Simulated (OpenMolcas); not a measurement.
**GaCl2 (SMILES [Cl][Ga][Cl]): a chain of runs**

Aim: a series of 12 runs (UHF/ANO-R0, CASSCF(7,7)/ANO-R1, PC-NEVPT2(7,7)/ANO-R1, CASPT2[IPEA 0](7,7)/ANO-R1, MC-PDFT[tOPBE](7,7)/ANO-R1, CASPT2(7,7)/ANO-R1, CASPT2[IPEA 0.5](7,7)/ANO-R1) of Cl2Ga. 

Program for the calculation: OpenMolcas 26.06.

1 further run of the same task is left out (set aside as unsound or not needed).

**1. The molecule**

GaCl2: 3 atoms, total charge 0, spin state doublet. SMILES: `[Cl][Ga][Cl]`. Geometry: a GFN2-xTB relaxation, a rough one for these elements and not checked as a minimum.

Bond lengths: Cl1–Ga2 2.170 Å, Ga2–Cl3 2.171 Å. Angles: Cl1–Ga2–Cl3 119.9°.

**2. A single-point energy at UHF/ANO-R0 (sfX2C) (run 1)**

Contents of step1.input:

```
>>> EXPORT MOLCAS_PRINT=2

&GATEWAY
 XBAS
 Cl.ANO-R0
 Ga.ANO-R0
 End of Basis
 ZMAT
 Cl1
 Ga2 1 2.169977
 Cl3 2 2.170879 1 119.8786
 End of ZMAT
 FINITE
 RX2C

&SEWARD

&SCF
 UHF
 SPIN
 2
 PRORBITALS
 0
```

The run is started by

```
$ export MOLCAS_MEM=1860
$ pymolcas step1.input > step1.log
```

Standard output:

```text
--- Start Module: gateway ---
[...]
--- Stop Module: gateway /rc=_RC_ALL_IS_WELL_ ---
--- Start Module: seward ---
[...]
      Basis functions           36
--- Stop Module: seward /rc=_RC_ALL_IS_WELL_ ---
[...]
--- Start Module: scf ---
[...]
       Convergence after  10 Iterations
[...]
::    Total SCF energy                              -2864.0602993945
[...]
      Total spin, S                                     0.5067772532
[...]
      Total electronic charge=   65.000000
      Total            charge=   -0.000000
[...]
      Dipole Moment (debye):
      Origin of the operator (angstrom)=    0.4740    0.0000    1.8959
                   X= -1.4030E+00               Y= -1.0913E-13               Z=  8.0915E-01           Total=  1.6196E+00
      Quadrupole Moment (debye*angstrom):
[...]
--- Stop Module: scf /rc=_RC_ALL_IS_WELL_ ---
[...]
```

It took 2.7 s on 1 thread of Arm Neoverse V2, shared host; peak memory 0.37 GiB.

**3. The vertical excitations at CASSCF(7,7)/ANO-R1 (sfX2C, RICD fitting, 5 states averaged) (run 2)**

Contents of step2.input:

```
&gateway
xbas
Cl.ANO-R0
Ga.ANO-R0
End of Basis
zmat
Cl1
Ga2 1 2.169977
Cl3 2 2.170879 1 119.8786
End of ZMAT
finite
rx2c
&seward
&rasscf
fileorb = $CurrDir/step1.UnaOrb
spin = 2
nactel = 7 0 0
inactive = 29
ras2 = 7
ciroot = 5 5 1
orblisting = Nothing
>>> COPY $Project.RunFile RUNFIL1
>>> COPY $Project.RasOrb INPORB
&gateway
xbas
Cl.ANO-R1
Ga.ANO-R1
End of Basis
zmat
Cl1
Ga2 1 2.169977
Cl3 2 2.170879 1 119.8786
End of ZMAT
ricd
finite
rx2c
&seward
>>> COPY $Project.RunFile RUNFIL2
&expbas
&rasscf
fileorb = $Project.ExpOrb
spin = 2
nactel = 7 0 0
inactive = 29
ras2 = 7
ciroot = 5 5 1
orblisting = Nothing
```

The run is started by

```
$ export MOLCAS_MEM=1860
$ pymolcas step2.input > step2.log
```

Standard output:

```text
--- Start Module: gateway ---
[...]
--- Stop Module: gateway /rc=_RC_ALL_IS_WELL_ ---
[...]
      Basis functions           36
[...]
      Number of active orbitals                  7
[...]
      Spin quantum number                      0.5
[...]
      Active orbitals                            7
[...]
      Number of CSFs                           784
[...]
      Number of root(s) required                 5
[...]
      Convergence after 42 iterations
[...]
      printout of CI-coefficients larger than  0.05 for root  1
      energy=   -2864.082967
      conf/sym  1111111     Coeff  Weight
             1  222u000  -0.96322 0.92779
             5  2220u00  -0.06156 0.00379
             6  22200u0  -0.13465 0.01813
            12  2u2d0u0  -0.06548 0.00429
            16  u22d00u   0.05833 0.00340
            18  22020u0   0.05331 0.00284
[...]
      Natural orbitals and occupation numbers for root  1
      sym 1:   1.981009   1.979664   1.969698   1.005621   0.016953   0.020376   0.026678
      Natural orbitals and occupation numbers for root  2
      sym 1:   1.980223   1.943631   1.924968   0.131900   0.020050   0.004798   0.994429
      Natural orbitals and occupation numbers for root  3
      sym 1:   1.016988   1.987441   1.990778   1.913920   0.020261   0.016080   0.054533
[...]
::    RASSCF root number  1 Total energy:  -2864.08296651
::    RASSCF root number  2 Total energy:  -2863.98096152
[...]
      Basis functions           75
[...]
      Convergence after 82 iterations
[...]
      Natural orbitals and occupation numbers for root  2
      sym 1:   1.600307   1.942971   1.982504   0.796780   0.014739   0.016517   0.646181
      Natural orbitals and occupation numbers for root  3
      sym 1:   1.408761   1.954879   1.982794   1.198304   0.015075   0.016764   0.423421
      Natural orbitals and occupation numbers for root  4
      sym 1:   1.991633   1.984206   1.002855   1.920154   0.010080   0.012256   0.078816
      Natural orbitals and occupation numbers for root  5
      sym 1:   1.498800   1.440831   1.983398   1.512170   0.014100   0.014763   0.535939
      ************************************************************************************************************************
      *                                                    Final results                                                     *
[...]
::    RASSCF root number  2 Total energy:  -2864.09022192
::    RASSCF root number  3 Total energy:  -2864.07603685
::    RASSCF root number  4 Total energy:  -2864.07098898
::    RASSCF root number  5 Total energy:  -2864.01529466
[...]
      Total electronic charge=   65.000000
      Total            charge=   -0.000000
[...]
```

Run time: 29 s. Hardware: 1 thread of Arm Neoverse V2, shared host; peak memory 0.37 GiB.

The roots found:

```
excited state  energy (eV)
            1        3.212
            2        3.598
            3        3.735
            4        5.251
```

Runs 3 to 11 aren't shown in full; the table further down has their settings and results.

**4. A calculation of the kind “spin-orbit” at CASPT2[IPEA 0.5](7,7)/ANO-R1 (sfX2C, RICD fitting, ipea shift 0.5 Eh, pt2 variant SS, real shift 0.3 Eh, 5 states averaged) (run 12)**

Contents of step12.inp:

```
* Cl2Ga CASPT2

&GATEWAY
 XBAS
 Cl.ANO-R1
 Ga.ANO-R1
 End of Basis
 ZMAT
 Cl1
 Ga2 1 2.169977
 Cl3 2 2.170879 1 119.8786
 End of ZMAT
 RICD
 Finite
 RX2C
 AMFI
 AngMom
 0.0 0.0 0.0

&SEWARD

&RASSCF
 FileOrb
 $CurrDir/step2.RasOrb
 Spin
 2
 Nactel
 7 0 0
 Inactive
 29
 Ras2
 7
 CIRoot
 5 5 1
 OrbListing
 Nothing

&CASPT2
 Multistate
 all
 NoMultistate
 IPEA
 0.5
 Shift
 0.3
>>> COPY $Project.JobMix JOB001

&RASSCF
 FileOrb
 $CurrDir/step2.RasOrb
 Spin
 4
 Nactel
 7 0 0
 Inactive
 29
 Ras2
 7
 CIRoot
 3 3 1
 OrbListing
 Nothing

&CASPT2
 Multistate
 all
 NoMultistate
 IPEA
 0.5
 Shift
 0.3
>>> COPY $Project.JobMix JOB002

&RASSI
 NrOfJobIphs
 2 all
 SpinOrbit
 EJob
 SOCoupling
 0
```

The run is started by

```
$ export MOLCAS_MEM=1860
$ pymolcas step12.inp > step12.log
```

Standard output:

```text
--- Start Module: gateway ---
[...]
      Basis functions           75
[...]
      Number of active orbitals                  7
[...]
      Spin quantum number                      0.5
[...]
      Active orbitals                            7
[...]
      Number of CSFs                           784
[...]
      Number of root(s) required                 5
[...]
      Convergence after  5 iterations
[...]
      Natural orbitals and occupation numbers for root  1
      sym 1:   1.987744   1.974813   1.982392   1.002210   0.015937   0.018289   0.018616
      Natural orbitals and occupation numbers for root  2
      sym 1:   1.600340   1.942950   1.982503   0.796732   0.014738   0.016517   0.646219
      Natural orbitals and occupation numbers for root  3
      sym 1:   1.408726   1.954864   1.982793   1.198390   0.015075   0.016765   0.423388
[...]
      Natural orbitals and occupation numbers for root  5
      sym 1:   1.498821   1.440837   1.983400   1.512162   0.014099   0.014762   0.535920
      ************************************************************************************************************************
      *                                                    Final results                                                     *
[...]
::    RASSCF root number  1 Total energy:  -2864.20826583
::    RASSCF root number  2 Total energy:  -2864.09022131
[...]
      Convergence after 16 iterations
[...]
      Natural orbitals and occupation numbers for root  1
      sym 1:   1.000087   1.985032   1.980900   0.999926   0.016555   0.017587   0.999913
      Natural orbitals and occupation numbers for root  2
      sym 1:   1.999394   1.986215   0.995518   0.999779   0.009617   0.009190   1.000286
      Natural orbitals and occupation numbers for root  3
      sym 1:   1.999410   0.995545   1.981753   1.000191   0.010791   0.012080   1.000231
      ************************************************************************************************************************
      *                                                    Final results                                                     *
[...]
      Dipole Moment (debye):
      Origin of the operator (angstrom)=    0.4740    0.0000    1.8959
                   X= -1.7949E+00               Y=  7.9250E-08               Z= -4.1067E+00           Total=  4.4818E+00
      Quadrupole Moment (debye*angstrom):
[...]
::    SO-RASSI State   19     Total energy:   -2864.22218025440770
::    SO-RASSI State   20     Total energy:   -2864.22218025440770
::    SO-RASSI State   21     Total energy:   -2864.22215824187197
::    SO-RASSI State   22     Total energy:   -2864.22215824187197
[...]
```

Run time: 20 s. Hardware: 1 thread of Arm Neoverse V2, shared host; peak memory 0.15 GiB.

The roots found:

```csv
excited state,energy (eV),strength,label
1,3.652,0.0288,doublet
2,4.021,0.0117,doublet
3,4.043,0.0514,doublet
4,5.729,0.0078,doublet
5,6.107,0.0000,quartet
6,6.202,0.0000,quartet
7,7.463,0.0000,quartet
```

**5. Overview of the runs**

```csv
run,level,integral approximation,task,partner,energy (Eh),dipole moment (D) of the reference,wall time
1,UHF/ANO-R0 (sfX2C),none,energy,base,-2864.060299,1.62,2.7 s
2,"CASSCF(7,7)/ANO-R1 (sfX2C, RICD fitting, 5 states averaged)",RICD,excited,base,-2864.208262,2.71,29 s
3,"PC-NEVPT2(7,7)/ANO-R1 (sfX2C, RICD fitting, pt2 variant QD-PC-NEVPT2, 5 states averaged)",RICD,excited,base,-2864.499424,2.71,13 s
4,"CASPT2[IPEA 0](7,7)/ANO-R1 (sfX2C, RICD fitting, ipea shift 0 Eh, pt2 variant MS, 5 states averaged)",RICD,excited,base,-2864.510089,2.71,13 s
5,"MC-PDFT[tOPBE](7,7)/ANO-R1 (sfX2C, RICD fitting, 5 states averaged)",RICD,excited,base,-2867.690506,–,11 s
6,"CASPT2(7,7)/ANO-R1 (sfX2C, RICD fitting, ipea shift 0.25 Eh, pt2 variant RMS, 5 states averaged, sigma2 shift 0.3)",RICD,excited,base,-2864.504810,2.71,14 s
7,"CASPT2[IPEA 0.5](7,7)/ANO-R1 (sfX2C, RICD fitting, casscf solver Home, ipea shift 0.5 Eh, pt2 variant MS, 5 states averaged)",RICD,excited,base,-2864.501404,2.71,13 s
8,"CASPT2[IPEA 0](7,7)/ANO-R1 (sfX2C, RICD fitting, PCM water, ipea shift 0 Eh, pt2 variant RMS, real shift 0.3 Eh, 5 states averaged)",RICD,excited,base,-2864.510144,3.83,53 s
9,"CASSCF(7,7)/ANO-R1 (sfX2C, RICD fitting)",RICD,optimise,base,-2864.249867,2.28,57 s
10,"CASPT2(7,7)/ANO-R1 (sfX2C, RICD fitting, ipea shift 0.25 Eh, pt2 variant SS, real shift 0.3 Eh, 5 states averaged)",RICD,excited,base,-2864.499613,2.71,13 s
11,"PC-NEVPT2(7,7)/ANO-R1 (sfX2C, RICD fitting, pt2 variant QD-PC-NEVPT2, 5 states averaged)",RICD,excited,rattled,-2864.501311,2.75,25 s
12,"CASPT2[IPEA 0.5](7,7)/ANO-R1 (sfX2C, RICD fitting, ipea shift 0.5 Eh, pt2 variant SS, real shift 0.3 Eh, 5 states averaged)",RICD,spin-orbit,base,-2864.496462,–,20 s
```

**6. What came out**

```
                                                                               quantity           value
                  run 12, CASPT2[IPEA 0.5](7,7)/ANO-R1: energy of the lowest of 8 roots  -2864.49646 Eh
run 12, CASPT2[IPEA 0.5](7,7)/ANO-R1: lowest excitation energy within this active space         3.65 eV
                                                 energy change with the atoms displaced       -0.051 eV
```

What this shows: With the atoms displaced the energy falls by 0.05 eV (1.2 kcal/mol). The first shape isn't relaxed at this level, so the change isn't measured from a minimum. In run 1 the basis is minimal, so the values are rough. All runs together took 4.4 min, the longest 57 s.
